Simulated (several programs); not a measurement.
What each method gives for InAs (4H polytype)

InAs built on the 4H polytype prototype, relaxed with r2SCAN in the unnamed code, was computed with several methods. It is hexagonal, P6_3mc (No. 186); conventional cell a = 4.315 Å, c = 14.132 Å, 28.49 Å³ an atom. In is surrounded by 4 As at 2.64 Å; In is surrounded by 4 As at 2.64–2.65 Å; As is surrounded by 4 In at 2.64 Å; As is surrounded by 4 In at 2.64–2.65 Å. Spin-unpolarised throughout. Whether this structure exists isn't addressed.

```
In As
1.0
     4.31544    0.00000    0.00000
    -2.15772    3.73728    0.00000
     0.00000    0.00000   14.13188
In As
4 4
Direct
  0.00000 0.00000 0.00014
  0.33333 0.66667 0.24998
  0.00000 0.00000 0.50014
  0.66667 0.33333 0.74998
  0.00000 0.00000 0.18716
  0.33333 0.66667 0.43772
  0.00000 0.00000 0.68716
  0.66667 0.33333 0.93772
```

Gaps and times are for a single point on this cell; volume and bulk modulus come from each method's own relaxation or energy curve at fixed shape, which is too stiff where a cell has free coordinates or axes. Times are rough, from shared hosts (Arm Neoverse V1; NVIDIA H100 80GB HBM3), and each method has its own mesh and cell size. A double dagger marks a value from a curve with shape and coordinates held. PM6 (MOPAC), PM7 (MOPAC), GFN2-xTB (tblite) treat a cluster of cells at its zone centre, which samples few k points: where these miss a band edge, the gap comes out too large for that reason alone. Gaps from k meshes are read at a limited set of points (mesh, symmetry points, PBE's band edges), so each method's own least gap may be somewhat smaller. xTB and the PM methods were fitted mostly to molecules, and can miss a solid's gap by electronvolts. Minimal bases can be far off for gaps. 

```json
{"method": "light PBE (260 eV, its own mesh)", "kind": "light plane-wave", "gap (eV)": "0", "own volume (Å³/atom)": "–", "bulk modulus (GPa)": "–", "atoms computed": "8", "processor time": "8.3 s"}
{"method": "PM6 (MOPAC)", "kind": "semi-empirical", "gap (eV)": "4.48", "own volume (Å³/atom)": "–", "bulk modulus (GPa)": "–", "atoms computed": "cluster", "processor time": "–"}
{"method": "PM7 (MOPAC)", "kind": "semi-empirical", "gap (eV)": "5.87", "own volume (Å³/atom)": "27.78‡", "bulk modulus (GPa)": "87‡", "atoms computed": "cluster", "processor time": "–"}
{"method": "PBE+SOC", "kind": "semilocal", "gap (eV)": "0.03 d", "own volume (Å³/atom)": "–", "bulk modulus (GPa)": "–", "atoms computed": "8", "processor time": "–"}
{"method": "GFN2-xTB (tblite)", "kind": "tight binding", "gap (eV)": "0.01", "own volume (Å³/atom)": "–", "bulk modulus (GPa)": "–", "atoms computed": "cluster", "processor time": "–"}
{"method": "PBE/SZV (CP2K)", "kind": "small basis", "gap (eV)": "0", "own volume (Å³/atom)": "30.93‡", "bulk modulus (GPa)": "48‡", "atoms computed": "8", "processor time": "–"}
{"method": "PBE", "kind": "semilocal", "gap (eV)": "0", "own volume (Å³/atom)": "29.61", "bulk modulus (GPa)": "48‡", "atoms computed": "8", "processor time": "–"}
{"method": "PBE/DZVP (CP2K)", "kind": "small basis", "gap (eV)": "0", "own volume (Å³/atom)": "29.99‡", "bulk modulus (GPa)": "48‡", "atoms computed": "8", "processor time": "–"}
{"method": "HSE06", "kind": "hybrid", "gap (eV)": "0.38 d", "own volume (Å³/atom)": "–", "bulk modulus (GPa)": "–", "atoms computed": "8", "processor time": "–"}
{"method": "r2SCAN", "kind": "semilocal", "gap (eV)": "0.11 d", "own volume (Å³/atom)": "28.49", "bulk modulus (GPa)": "56‡", "atoms computed": "8", "processor time": "–"}
```

Against HSE06 (0.38 eV) the nearest gap at the points sampled is that of r2SCAN (-0.27 eV) and the farthest that of PM7 (MOPAC) (+5.49 eV). HSE06 is only a yardstick of convenience, and nearness to it can be luck.

Volumes against r2SCAN's: PBE +3.9 %.

Runs without a result: GFN1-xTB (tblite) (single point).

With PBE the bands overlap or touch, or nearly. Semilocal functionals can close a real gap, so this doesn't show a metal; small gaps of other methods may in turn close between the points read or with spin-orbit coupling, and the solid may be a semimetal.

Only the rows marked +SOC include spin-orbit coupling.
